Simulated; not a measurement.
# WN2: the cost of one run

Computed with an electronic-structure code (DFT PBE+D3(BJ), scalar-relativistic, plane waves, PAW, unless a step's input says otherwise).

7 further runs of the same task are left out: 7 set aside as unsound or not needed.

**1. The structure to begin with**

Symmetry: R-3m, No. 166, trigonal system. Conventional cell: a = 3.006 Å, b = 3.006 Å, c = 14.221 Å, α = 90.00°, β = 90.00°, γ = 120.00°. W (site symmetry -3m) is surrounded by 6 N at 2.02 Å. N (site symmetry 3m) is surrounded by 3 W at 2.02 Å.

Structure file:

```xyz
3
Lattice="1.5030 0.8677 4.7404 -1.5030 0.8677 4.7404 0.0000 -1.7355 4.7404" Properties=species:S:1:pos:R:3 pbc="T T T"
W     0.0000    0.0000    0.0000
N     0.0000    0.0000    3.6999
N     0.0000    0.0000   10.5214
```

This cell was relaxed beforehand with the same method: volume 12.36 Å³/atom, gap on the mesh 0.13 eV.

**2. Electric field gradients at the nuclei**

File input.yaml:

```yaml
crystal:
  lattice:
    - [1.5029797155, 0.8677457433, 4.7404327656]
    - [-1.5029797155, 0.8677457433, 4.7404327656]
    - [0.0, -1.7354914867, 4.7404327656]
  atoms:
    - { symbol: W, position: [0.0, 0.0, 0.0] }
    - { symbol: "N", position: [0.2601650515, 0.2601650515, 0.2601650515] }
    - { symbol: "N", position: [0.7398349485, 0.7398349485, 0.7398349485] }
basis:
  ecutwfc: 420
kpoints:
  mp_grid: { grid: [12, 12, 12] }
hamiltonian:
  xc: pbe
  dispersion: d3bj
scf:
  occupations: { method: gaussian, width: 0.01 }
output:
  forces: true
  stress: true
  eigenvalues: true
  efg: {}
checkpoint:
  read: start.run
  write: ck
  compress: false
  write_wavefunctions: false
  write_every: 100000
```

On the command line:

```sh
$ dft run input.yaml --threads 1 --pin off --max-ram 3072MiB --backend cpu --events-out ev --progress --plain --runs-dir out
```

**Question.** How long does this run take on 1 thread of Intel Xeon Platinum 8259CL at 2.50GHz (Skylake/Cascade Lake), shared host, and how much memory does it need?

About 5.8 s, with a peak of 0.49 GiB.
